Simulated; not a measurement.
# SnIrS3: a trial structure relaxed

Where does SnIrS3 go from the start given, cubic perovskite type (Pm-3m, No. 221)?

Method: DFT PBE, scalar-relativistic, plane waves, PAW.

## (1) The starting structure

It takes space group Pm-3m (No. 221, cubic). Conventional cell: a = 4.594 Å, b = 4.594 Å, c = 4.594 Å, α = 90.00°, β = 90.00°, γ = 90.00°. Sn (site symmetry m-3m) is surrounded by 6 S at 2.30 Å. Ir (site symmetry m-3m) is surrounded by 12 S at 3.25 Å. S (site symmetry 4/mmm) is surrounded by 2 Sn at 2.30 Å and 4 Ir at 3.25 Å.

As a file:

```
CELL_PARAMETERS angstrom
4.59376 0.00000 0.00000
0.00000 4.59376 0.00000
0.00000 0.00000 4.59376
ATOMIC_POSITIONS crystal
Sn 0.50000 0.50000 0.50000
Ir 0.00000 0.00000 0.00000
S 0.00000 0.50000 0.50000
S 0.50000 0.00000 0.50000
S 0.50000 0.50000 0.00000
```

## (2) A first look at the start

Contents of input.yaml:

```yaml
crystal:
  lattice:
    - [4.5937644427, 0.0, 0.0]
    - [0.0, 4.5937644427, 0.0]
    - [0.0, 0.0, 4.5937644427]
  atoms:
    - { symbol: Sn, position: [0.5, 0.5, 0.5] }
    - { symbol: Ir, position: [0.0, 0.0, 0.0], spin: 1.0 }
    - { symbol: S, position: [0.0, 0.5, 0.5] }
    - { symbol: S, position: [0.5, 0.0, 0.5] }
    - { symbol: S, position: [0.5, 0.5, 0.0] }
basis:
  ecutwfc: 420
kpoints:
  mp_grid: { grid: [4, 4, 4] }
hamiltonian:
  xc: pbe
scf:
  occupations: { method: gaussian, width: 0.1 }
  lower_state_search: "off"
output:
  forces: true
  stress: true
  eigenvalues: true
  populations: true
magnetization:
  spin_polarized: true
```

On the command line:

```bash
dft run input.yaml --threads 1 --pin off --max-ram 2560MiB --backend cpu --events-out ev --progress --plain --runs-dir out
```

The program printed, cut to the lines that bear on the results:

```text
[...]
SCF converged after 19 iterations
Magnetization: 3.0238 μB (26.0119 up, 22.9881 down)
Absolute magnetization: 3.0273 μB (∫|ρ↑−ρ↓|, with the PAW one-centre terms)
Spin contamination: 0.0259 ħ² per cell (⟨S²⟩ above its minimum at these occupations)
Per-site moments (μB) at R_I (Å): [(0.005661782989078084, 0.9474639163068751), (2.0098087907410256, 1.3399163203003097), (0.2129405123251305, 0.9474639163068751), (0.21294051232513067, 0.9474639163068751), (0.2129405123251302, 0.9474639163068751)]
Free energy (F): -20657.899393 eV
[...]
E sigma→0 (E₀):  -20657.884649 eV
Entropy (-TS):   -0.029486 eV (-5.897 meV/atom)
Fermi energy:    10.110556 eV
[...]
  atom   2  Ir    -0.00000000     0.00000000     0.00000000
  atom   3  S      0.00000000     0.00000000     0.00000000
  atom   4  S     -0.00000000    -0.00000000     0.00000000
  atom   5  S     -0.00000000    -0.00000000     0.00000000
[...]
--- Stress (GPa, compression-positive) ---
       19.492635      -0.000000       0.000000
       -0.000000      19.492635       0.000000
        0.000000       0.000000      19.492635
  P = ⅓ Tr σ = 19.4926 GPa (194.926 kbar)
--- Band table (eV; the first three rows and the last of 20) ---
[...]
--- Löwdin populations: 5 sites ---
  site symbol       q [e]    m [muB]
     0     Sn     13.1198    -0.0011
     1     Ir     16.5315     2.0601
     2      S      6.3207     0.3198
     3      S      6.3207     0.3198
     4      S      6.3207     0.3198
  spilling = 0.007889 (of n_electrons = 49.000000)
```

It took 9.3 s on 1 thread of Arm Neoverse V1, shared host; peak memory 0.37 GiB.

Per atom:

| atom | moment in the atom's sphere (μB) | Löwdin electrons |
| --- | --- | --- |
| Sn1 | 0.01 | 13.12 |
| Ir2 | 2.01 | 16.53 |
| S3 | 0.21 | 6.32 |
| S4 | 0.21 | 6.32 |
| S5 | 0.21 | 6.32 |

The Löwdin counts miss 0.39 of the 49 electrons, which the atomic orbitals do not span, so they are no charges.

The probe gives pressure 19.5 GPa, largest force 0.00 eV/Å, gap on this mesh none (metal). Stress or forces are large, so a loose relaxation on a coarse mesh comes first.

## (3) Coarse relaxation

Contents of input.yaml:

```yaml
crystal:
  lattice:
    - [4.5937644427, 0.0, 0.0]
    - [0.0, 4.5937644427, 0.0]
    - [0.0, 0.0, 4.5937644427]
  atoms:
    - { symbol: Sn, position: [0.5, 0.5, 0.5] }
    - { symbol: Ir, position: [0.0, 0.0, 0.0], spin: 2.21 }
    - { symbol: S, position: [0.0, 0.5, 0.5], spin: 0.23 }
    - { symbol: S, position: [0.5, 0.0, 0.5], spin: 0.23 }
    - { symbol: S, position: [0.5, 0.5, 0.0], spin: 0.23 }
basis:
  ecutwfc: 420
kpoints:
  mp_grid: { grid: [4, 4, 4] }
hamiltonian:
  xc: pbe
scf:
  occupations: { method: gaussian, width: 0.1 }
  lower_state_search: "off"
output:
  forces: true
  stress: true
  eigenvalues: true
  populations: true
magnetization:
  spin_polarized: true
relax:
  adjacent_minimum: "off"
  f_tol: 0.04
  max_steps: 70
  cell: { stress_tol: 0.4 }
```

On the command line:

```bash
dft run input.yaml --threads 1 --pin off --max-ram 2560MiB --backend cpu --events-out ev --progress --plain --runs-dir out
```

The program printed:

```text
Warning: RAYON_NUM_THREADS=1 ignored (pool sized by the plan → 1); use --threads N
Engine: dft, aarch64-unknown-linux-gnu
Pseudopotentials: kind: paw
Pseudopotential: Sn, paw, valence charge 14, recommended cutoff 420 eV (normal), Sn.paw
Pseudopotential: Ir, paw, valence charge 17, recommended cutoff 420 eV (normal), Ir.paw
Pseudopotential: S, paw, valence charge 6, recommended cutoff 420 eV (normal), S.paw
Functional definition: PBE
  parameter kappa = 0.804
  parameter beta = 0.06672455060314922
  exchange = pbe_x(kappa = kappa, mu = beta*pi^2/3)
  correlation = pbe_c(beta = beta)
Crystal: 5 atoms, lattice volume = 96.941 Å³
Basis set: ecut = 420 eV, 1863 PW (Γ), exchange–correlation on 64×64×64 points (8 copies of the dense FFT grid, shifted against one another)
Bands: 32, of which v1, the nominal top of the filled ones, is band 25 counted from 1 (24 counted from 0)
Symmetry: 48 space group operations
Space group: Pm-3m (ITA 221), of the structure as read, at distance tolerance 4.6e-5 Å
Magnetic group: BNS 221.92 (UNI 1594), of the structure as read, at distance tolerance 4.6e-5 Å
k-points: 10 of 64
Non-local potential: Sn, projectors of the file, l = 0: 2, l = 1: 2, l = 2: 2, l = 3: 2
Non-local potential: Ir, projectors of the file, l = 0: 3, l = 1: 2, l = 2: 2, l = 3: 1
Non-local potential: S, projectors of the file, l = 0: 2, l = 1: 2, l = 2: 2
PAW form: soft (Blöchl's): semilocal exchange-correlation on the pseudo side does not see the compensation charge
PAW one-centre angular grid: Sn, 590 points (default); XC on 64 Gauss nodes
PAW one-centre angular grid: Ir, 590 points (default); XC on 64 Gauss nodes
PAW one-centre angular grid: S, 110 points (default); XC on 64 Gauss nodes
Initial density: superposition of atomic densities (chi_scale 0.1, normalization cell, long waves kept (reshape's long-wave potential 0.01 eV rms))
Starting moments: Σ|m| = 2.9 μB on 4 of 5 sites
Initial wavefunctions: pseudopotential atomic-orbital guess
Functional: x = pbe(κ = 0.804, μ = 0.2195149727645171), c = pbe(β = 0.06672455060314922)
SCF iter   1: F=—  HF=-20658.822874 eV  |F-HF|=—  |Δ(HF+E_count)|=         —  Δρ=4.30e-2 (↑3.06e-2 ↓4.30e-2)  dr2=9.31e0  dr2_m=4.16e-1  M=3.658 μB ∫|m|=3.674 μB  β_m=0.30  ethr=3.10e-3  ⟨swp⟩=6.9  Hψ=3028  notcnv=0  defer=1
preconditioner: auto → Kerker (q_TF=auto, 2.435 Å⁻¹)  [metal: Δε(μ)=0.068 eV  Ē_g=13.082 eV  σ=0.100 eV  W_gap=0.37  n_scr=26 (ndim 8)  ℏωp=24.1 eV  f_vac=0.000  D(μ)=4.67/eV (n_scr^D=32)]
spin=Collinear: Kerker preconditioning applied to the charge; magnetization (m = ρ↑ − ρ↓) channel mixes plain (no charge-response kernel on spin).
SCF iter   2: F=—  HF=-20657.951445 eV  |F-HF|=—  |Δ(HF+E_count)|=   8.71e-1  Δρ=2.00e-2 (↑1.90e-2 ↓2.00e-2)  dr2=9.20e-1  dr2_m=1.76e-1  M=3.187 μB ∫|m|=3.188 μB  β_m=1.00  ethr=3.10e-3  ⟨swp⟩=2.0  Hψ=972  notcnv=0  defer=30
SCF iter   3: F=—  HF=-20657.942159 eV  |F-HF|=—  |Δ(HF+E_count)|=   9.29e-3  Δρ=1.14e-2 (↑9.07e-3 ↓1.14e-2)  dr2=2.49e-1  dr2_m=1.39e-2  M=3.141 μB ∫|m|=3.143 μB  β_m=0.30  ethr=1.88e-3  ⟨swp⟩=1.9  Hψ=808  notcnv=0  defer=37
SCF iter   4: F=—  HF=-20657.894699 eV  |F-HF|=—  |Δ(HF+E_count)|=   4.75e-2  Δρ=4.85e-3 (↑4.85e-3 ↓3.04e-3)  dr2=1.78e-2  dr2_m=1.10e-2  M=3.101 μB ∫|m|=3.103 μB  β_m=0.30  ethr=5.09e-4  ⟨swp⟩=2.2  Hψ=1087  notcnv=0  defer=38
SCF iter   5: F=—  HF=-20657.895112 eV  |F-HF|=—  |Δ(HF+E_count)|=   4.13e-4  Δρ=4.43e-3 (↑3.15e-3 ↓4.43e-3)  dr2=8.65e-3  dr2_m=1.14e-2  M=3.051 μB ∫|m|=3.054 μB  β_m=0.30  ethr=3.63e-5  ⟨swp⟩=1.9  Hψ=852  notcnv=0  defer=38
SCF iter   6: F=—  HF=-20657.898065 eV  |F-HF|=—  |Δ(HF+E_count)|=   2.95e-3  Δρ=2.80e-3 (↑2.80e-3 ↓1.15e-3)  dr2=2.05e-2  dr2_m=2.28e-3  M=3.122 μB ∫|m|=3.125 μB  β_m=0.30  ethr=1.77e-5  ⟨swp⟩=2.0  Hψ=903  notcnv=0  defer=38
SCF iter   7: F=—  HF=-20657.897014 eV  |F-HF|=—  |Δ(HF+E_count)|=   1.05e-3  Δρ=2.61e-3 (↑1.97e-3 ↓2.61e-3)  dr2=1.49e-3  dr2_m=4.57e-3  M=3.065 μB ∫|m|=3.068 μB  β_m=0.30  ethr=1.77e-5  ⟨swp⟩=1.7  Hψ=732  notcnv=0  defer=39
SCF iter   8: F=—  HF=-20657.898066 eV  |F-HF|=—  |Δ(HF+E_count)|=   1.05e-3  Δρ=2.44e-3 (↑1.44e-3 ↓2.44e-3)  dr2=2.85e-3  dr2_m=3.32e-3  M=3.048 μB ∫|m|=3.051 μB  β_m=0.30  ethr=3.05e-6  ⟨swp⟩=1.1  Hψ=640  notcnv=0  defer=39
SCF iter   9: F=—  HF=-20657.898513 eV  |F-HF|=—  |Δ(HF+E_count)|=   4.47e-4  Δρ=1.52e-3 (↑1.15e-3 ↓1.52e-3)  dr2=4.28e-4  dr2_m=1.57e-3  M=3.050 μB ∫|m|=3.053 μB  β_m=0.30  ethr=3.05e-6  ⟨swp⟩=1.5  Hψ=658  notcnv=0  defer=39
SCF iter  10: F=—  HF=-20657.898857 eV  |F-HF|=—  |Δ(HF+E_count)|=   3.44e-4  Δρ=9.56e-4 (↑9.56e-4 ↓7.68e-4)  dr2=1.77e-4  dr2_m=6.45e-4  M=3.056 μB ∫|m|=3.060 μB  β_m=0.30  ethr=8.73e-7  ⟨swp⟩=1.9  Hψ=711  notcnv=0  defer=39
Mixer restart at iter 10: flushing history
spin-set hold released at iteration 10 (site moments contracting): the magnetisation degrees of freedom join the quasi-Newton model from the next iteration; the mixer history was flushed
SCF iter  11: F=—  HF=-20657.899049 eV  |F-HF|=—  |Δ(HF+E_count)|=   1.92e-4  Δρ=9.18e-4 (↑7.19e-4 ↓9.18e-4)  dr2=9.52e-5  dr2_m=5.94e-4  M=3.045 μB ∫|m|=3.049 μB  β_m=0.65  ethr=3.61e-7  ⟨swp⟩=1.5  Hψ=652  notcnv=0  defer=39
SCF iter  12: F=—  HF=-20657.899331 eV  |F-HF|=—  |Δ(HF+E_count)|=   2.82e-4  Δρ=5.57e-4 (↑4.00e-4 ↓5.57e-4)  dr2=7.10e-5  dr2_m=2.01e-4  M=3.037 μB ∫|m|=3.041 μB  β_m=0.82  ethr=1.94e-7  ⟨swp⟩=2.0  Hψ=1088  notcnv=0  defer=39
SCF iter  13: F=—  HF=-20657.899473 eV  |F-HF|=—  |Δ(HF+E_count)|=   1.42e-4  Δρ=1.34e-4 (↑4.75e-5 ↓1.34e-4)  dr2=3.28e-5  dr2_m=6.25e-6  M=3.026 μB ∫|m|=3.031 μB  β_m=0.91  ethr=1.45e-7  ⟨swp⟩=2.0  Hψ=1109  notcnv=0  defer=39
SCF iter  14: F=—  HF=-20657.899392 eV  |F-HF|=—  |Δ(HF+E_count)|=   8.10e-5  Δρ=1.79e-5 (↑1.22e-5 ↓1.79e-5)  dr2=6.96e-7  dr2_m=1.38e-7  M=3.025 μB ∫|m|=3.029 μB  β_m=0.96  ethr=6.69e-8  ⟨swp⟩=1.5  Hψ=641  notcnv=0  defer=39
iter 15 did not close the SCF: its close was put off for a magnetic moment that had not settled (scf_convergence_deferred on its scf_iter line)
SCF iter  15: F=-20657.899393 eV  HF=-20657.899393 eV  |F-HF|=5.90e-9  |Δ(HF+E_count)|=   1.02e-7  Δρ=4.64e-6 (↑3.36e-6 ↓4.64e-6)  dr2=2.60e-8  dr2_m=8.55e-9  M=3.024 μB ∫|m|=3.029 μB  β_m=0.98  ethr=2.04e-10  ⟨swp⟩=9.4  Hψ=3222  notcnv=0
iter 16 did not close the SCF: its close was put off until two iterations running show no level that it waits for move by more than its bar (scf_convergence_deferred on its scf_iter line)
SCF iter  16: F=-20657.899393 eV  HF=-20657.899393 eV  |F-HF|=1.27e-10  |Δ(HF+E_count)|=   1.30e-8  Δρ=2.22e-6 (↑1.33e-6 ↓2.22e-6)  dr2=3.65e-9  dr2_m=1.99e-9  M=3.024 μB ∫|m|=3.029 μB  β_m=0.99  ethr=5.30e-11  ⟨swp⟩=2.1  Hψ=2011  notcnv=0
SCF iter  17: F=-20657.899393 eV  HF=-20657.899393 eV  |F-HF|=2.02e-9  |Δ(HF+E_count)|=   3.26e-9  Δρ=1.36e-6 (↑6.07e-7 ↓1.36e-6)  dr2=2.83e-9  dr2_m=7.09e-10  M=3.024 μB ∫|m|=3.029 μB  ethr=7.44e-12  ⟨swp⟩=1.4  Hψ=1786  notcnv=0
SCF 1 converged in 17 iterations: F = -20657.899393 eV  dr2 = 2.83e-9
relax step   1: F+E_penalty+E_count = -20657.89939257 eV  Δ(F+E_penalty+E_count) = +0.000e0 eV  max|allowed force component| = 8.956e-29 eV/Å  Δτ_max = 0.0000 Å  P = +19.493 GPa  Ω = 96.941 Å³  (17 SCF iters, dr2 threshold 1.00e-7 eV, accepted)
[... 17 lines left out ...]
relax step   2: F+E_penalty+E_count = -20658.91483174 eV  Δ(F+E_penalty+E_count) = -1.015e0 eV  max|allowed force component| = 9.203e-30 eV/Å  Δτ_max = 0.0000 Å  P = +4.295 GPa  Ω = 111.821 Å³  energy of the carried Pulay correction = -7.052e-3 eV  (8 SCF iters, dr2 threshold 5.00e-7 eV, accepted)
[... 13 lines left out ...]
relax step   3: F+E_penalty+E_count = -20658.99617115 eV  Δ(F+E_penalty+E_count) = -8.134e-2 eV  max|allowed force component| = 1.315e-29 eV/Å  Δτ_max = 0.0000 Å  P = +1.123 GPa  Ω = 116.884 Å³  energy of the carried Pulay correction = -9.230e-3 eV  (7 SCF iters, dr2 threshold 5.00e-7 eV, accepted)
[... 13 lines left out ...]
relax step   4: F+E_penalty+E_count = -20659.00269455 eV  Δ(F+E_penalty+E_count) = -6.523e-3 eV  max|allowed force component| = 6.548e-30 eV/Å  Δτ_max = 0.0000 Å  P = +0.124 GPa  Ω = 118.788 Å³  energy of the carried Pulay correction = -1.002e-2 eV  (6 SCF iters, dr2 threshold 5.00e-7 eV, accepted)
[... 12 lines left out ...]
relax step   5: F+E_penalty+E_count = -20659.01344161 eV  Δ(F+E_penalty+E_count) = -1.075e-2 eV  max|allowed force component| = 1.015e-29 eV/Å  Δτ_max = 0.0000 Å  P = +0.176 GPa  Ω = 118.788 Å³  stress off target by 1.76e-1 GPa  SCF on the basis re-selected at this cell (its energy is not comparable with the rows above)  (6 SCF iters)
basis re-selected at this cell: Δ(F+E_penalty+E_count) = -1.075e-2 eV, ΔP = +0.052 GPa vs the last step (what re-selecting the basis moved, of the pressure what is left beyond the Pulay correction that the steps carried, after the strain that the cell walked since its last selection, with what the two solves' SCF thresholds leave and, on support functions, any second-order correction that the steps lacked; it is no measure of the basis error at this ecutwfc). The dense FFT grid was sized anew with the basis: this SCF ran on 36×36×36 points, the steps before it on 32×32×32, so part of this shift can come from that change (see relax.cell in the input reference). This SCF's stress stands 1.76e-1 GPa from its target on what of the cell is left free (relax.cell.stress_tol is 4.00e-1 GPa) and its largest allowed force component is 1.02e-29 eV/Å (relax.f_tol is 4.00e-2 eV/Å): within both
SCF converged after 6 iterations
Magnetization: 3.3306 μB (26.1653 up, 22.8347 down)
Absolute magnetization: 3.3517 μB (∫|ρ↑−ρ↓|, with the PAW one-centre terms)
Spin contamination: 0.0300 ħ² per cell (⟨S²⟩ above its minimum at these occupations)
Per-site moments (μB) at R_I (Å): [(-0.005161194649197418, 1.013875565897409), (2.227067069896668, 1.4338365758508123), (0.26154065103108204, 1.013875565897409), (0.2615406510310812, 1.013875565897409), (0.2615406510310823, 1.013875565897409)]
Free energy (F): -20659.013442 eV
Harris-Foulkes:  -20659.013442 eV  (|F-HF|=1.79e-9)
Internal energy: -20659.000288 eV  (E = F + TS)
E sigma→0 (E₀):  -20659.006865 eV
Entropy (-TS):   -0.013153 eV (-2.631 meV/atom)
Fermi energy:    7.071882 eV
--- Per-component energies (eV) ---
  E_band       = -469.898284
  E_kinetic    = 1125.579623
  E_local      = -3562.671549  (includes V_loc(G=0)·N_el)
  E_nonlocal   = 131.768646
  E_hartree    = 1546.497666
  E_xc         = -932.880530
  E_vxc        = -646.522650  (∫ρ·V_xc dr)
  E_paw        = -15166.673627  (= ΣΔE_a)
  E_vpaw       = -611.047472  (= ΣTr[D̂ρ^β])
  E_aug_tail   = 0.000058  (compensation charges beyond the density's cutoff)
  E_ewald      = -3800.620574
  E_smearing   = -0.013153  (= −TS)
  E_closure    = 0.000000  (closes the sum)
  Σ components = -20659.013442   (vs F -20659.013442, Δ=0.00e0)
--- Forces (eV/Å), atoms counted from 1 ---
  atom   1  Sn    -0.00000000     0.00000000    -0.00000000
  atom   2  Ir    -0.00000000     0.00000000     0.00000000
  atom   3  S     -0.00000000    -0.00000000    -0.00000000
  atom   4  S     -0.00000000    -0.00000000     0.00000000
  atom   5  S      0.00000000     0.00000000    -0.00000000
  max |Σ_I F_I| component: 1.45e-29 eV/Å
--- Stress (GPa, compression-positive) ---
        0.176305       0.000000       0.000000
       -0.000000       0.176305       0.000000
        0.000000       0.000000       0.176305
  P = ⅓ Tr σ = 0.1763 GPa (1.763 kbar)
--- Band table (eV; the first three rows and the last of 20) ---
  k-point 0 ↑: bands = ["-84.6356", "-41.6634", "-41.6634", "-41.6634", "-14.4786", "-14.4786", "-14.2854", "-14.2854", "-14.2854", "-7.0240", "-4.2257", "-4.2257", "1.6989", "1.6989", "1.6989", "3.9572", "5.2830", "5.2830", "5.2830", "5.4982", "5.4982", "5.9295", "5.9295", "5.9295", "5.9887", "5.9887", "5.9887", "6.6614", "13.4506", "13.4506", "13.4506", "14.5193"]
[... 3 lines left out ...]
--- Relaxed structure (4 steps of the walk, 4 accepted, 1 SCFs on fresh bases) ---
  F+E_penalty+E_count = -20659.01344161 eV   max|allowed force component| = 1.015e-29 eV/Å   (the final SCF, on the basis selected at the relaxed cell)
  cell:  # Å, volume = 118.7879 Å³
    - [4.9157603195025885, 3.562970397116386e-33, 0.0]
    - [5.488900341503622e-33, 4.9157603195025885, 0.0]
    - [-3.209883240645393e-35, 0.0, 4.9157603195025885]
  atoms:
    - { symbol: Sn, position: [0.5, 0.5, 0.5] }
    - { symbol: Ir, position: [7.598883372761975e-35, -5.15326573553135e-36, -5.240609222419766e-37] }
    - { symbol: S, position: [-3.843113429894808e-35, 0.5, 0.5] }
    - { symbol: S, position: [0.5, -7.860913833918306e-37, 0.5] }
    - { symbol: S, position: [0.5, 0.5, -5.240609222673969e-37] }
--- Löwdin populations: 5 sites ---
  site symbol       q [e]    m [muB]
     0     Sn     13.1824    -0.0225
     1     Ir     16.4671     2.2555
     2      S      6.3550     0.3678
     3      S      6.3550     0.3678
     4      S      6.3550     0.3678
  spilling = 0.005824 (of n_electrons = 49.000000)
```

Wall time 26 s (1 thread of Arm Neoverse V1, shared host); peak memory 0.41 GiB.

The steps of the relaxation:

```
step  E - E(step 1) (eV/cell)  largest force component (eV/Å)  pressure (GPa)  volume (Å³)
   1                   0.0000                          0.0000           19.49        96.94
   2                  -1.0154                          0.0000            4.30       111.82
   3                  -1.0968                          0.0000            1.12       116.88
   4                  -1.1033                          0.0000            0.12       118.79
   5                  -1.1140                          0.0000            0.18       118.79
```

Step 1 is the start. Step 5 repeats the geometry before it on a plane-wave basis chosen anew for that cell, so its energy need not be comparable with the rows above.

|  | before | after | change |
| --- | --- | --- | --- |
| a (Å) | 4.594 | 4.916 | +7.0 % |
| b (Å) | 4.594 | 4.916 | +7.0 % |
| c (Å) | 4.594 | 4.916 | +7.0 % |
| volume (Å³/atom) | 19.39 | 23.76 | +22.5 % |
| shortest distance (Å) | 2.297 | 2.458 | +7.0 % |
| space group (0.01 Å) | Pm-3m | Pm-3m | same |

Forces and stress were held to the start's 48 operations: a distortion of lower symmetry was not tested.

Site by site:

| atom | moment in the atom's sphere (μB) | Löwdin electrons |
| --- | --- | --- |
| Sn1 | -0.01 | 13.18 |
| Ir2 | 2.23 | 16.47 |
| S3 | 0.26 | 6.35 |
| S4 | 0.26 | 6.35 |
| S5 | 0.26 | 6.35 |

The Löwdin counts miss 0.29 of the 49 electrons, which the atomic orbitals do not span, so they are no charges.

## (4) The relaxation

Contents of input.yaml:

```yaml
crystal:
  lattice:
    - [4.9157603195, 0.0, 0.0]
    - [0.0, 4.9157603195, 0.0]
    - [0.0, 0.0, 4.9157603195]
  atoms:
    - { symbol: Sn, position: [0.5, 0.5, 0.5] }
    - { symbol: Ir, position: [0.0, 0.0, 0.0], spin: 2.45 }
    - { symbol: S, position: [0.0, 0.5, 0.5], spin: 0.29 }
    - { symbol: S, position: [0.5, 0.0, 0.5], spin: 0.29 }
    - { symbol: S, position: [0.5, 0.5, 0.0], spin: 0.29 }
basis:
  ecutwfc: 420
kpoints:
  mp_grid: { grid: [8, 8, 8] }
hamiltonian:
  xc: pbe
scf:
  occupations: { method: gaussian, width: 0.1 }
output:
  forces: true
  stress: true
  eigenvalues: true
  populations: true
magnetization:
  spin_polarized: true
relax:
  adjacent_minimum: "off"
  f_tol: 0.01
  max_steps: 80
  cell: { stress_tol: 0.05 }
```

On the command line:

```bash
dft run input.yaml --threads 1 --pin off --max-ram 2560MiB --backend cpu --events-out ev --progress --plain --runs-dir out
```

The program printed, cut to the lines that bear on the results:

```text
Warning: RAYON_NUM_THREADS=1 ignored (pool sized by the plan → 1); use --threads N
[...]
Pseudopotentials: kind: paw
Pseudopotential: Sn, paw, valence charge 14, recommended cutoff 420 eV (normal), Sn.paw
Pseudopotential: Ir, paw, valence charge 17, recommended cutoff 420 eV (normal), Ir.paw
Pseudopotential: S, paw, valence charge 6, recommended cutoff 420 eV (normal), S.paw
Functional definition: PBE
[...]
Crystal: 5 atoms, lattice volume = 118.788 Å³
[...]
    - [0.0, 0.0, 4.9157603195]
  atoms:
    - { symbol: Sn, position: [0.5, 0.5, 0.5] }
    - { symbol: Ir, position: [0.0, 0.0, 0.0] }
    - { symbol: S, position: [0.0, 0.5, 0.5] }
    - { symbol: S, position: [0.5, 0.0, 0.5] }
    - { symbol: S, position: [0.5, 0.5, 0.0] }
--- Löwdin populations: 5 sites ---
  site symbol       q [e]    m [muB]
     0     Sn     13.1697    -0.0221
     1     Ir     16.4569     2.2289
     2      S      6.3634     0.3625
     3      S      6.3634     0.3625
     4      S      6.3634     0.3625
  spilling = 0.005777 (of n_electrons = 49.000000)
```

Run time: 50 s. Hardware: 1 thread of Arm Neoverse V1, shared host; peak memory 0.53 GiB.

Relaxation path:

| step | energy from step 1 (eV/cell) | largest force component (eV/Å) | pressure (GPa) | volume (Å³) |
| --- | --- | --- | --- | --- |
| 1 | 0.0000 | 0.0000 | 0.04 | 118.79 |
| 2 | 0.0000 | 0.0000 | 0.04 | 118.79 |

Step 1 is the start. Step 2 repeats the geometry before it on a plane-wave basis chosen anew for that cell, so its energy need not be comparable with the rows above.

|  | before | after | change |
| --- | --- | --- | --- |
| a (Å) | 4.916 | 4.916 | 0.0 % |
| b (Å) | 4.916 | 4.916 | 0.0 % |
| c (Å) | 4.916 | 4.916 | 0.0 % |
| volume (Å³/atom) | 23.76 | 23.76 | 0.0 % |
| shortest distance (Å) | 2.458 | 2.458 | 0.0 % |
| space group (0.01 Å) | Pm-3m | Pm-3m | same |

Forces and stress were held to the start's 48 operations: a distortion of lower symmetry was not tested.

Site by site:

| atom | moment in the atom's sphere (μB) | Löwdin electrons |
| --- | --- | --- |
| Sn1 | 0.00 | 13.17 |
| Ir2 | 2.19 | 16.46 |
| S3 | 0.26 | 6.36 |
| S4 | 0.26 | 6.36 |
| S5 | 0.26 | 6.36 |

The Löwdin counts miss 0.28 of the 49 electrons, which the atomic orbitals do not span, so they are no charges.

(Continued in part 2 of 3.)
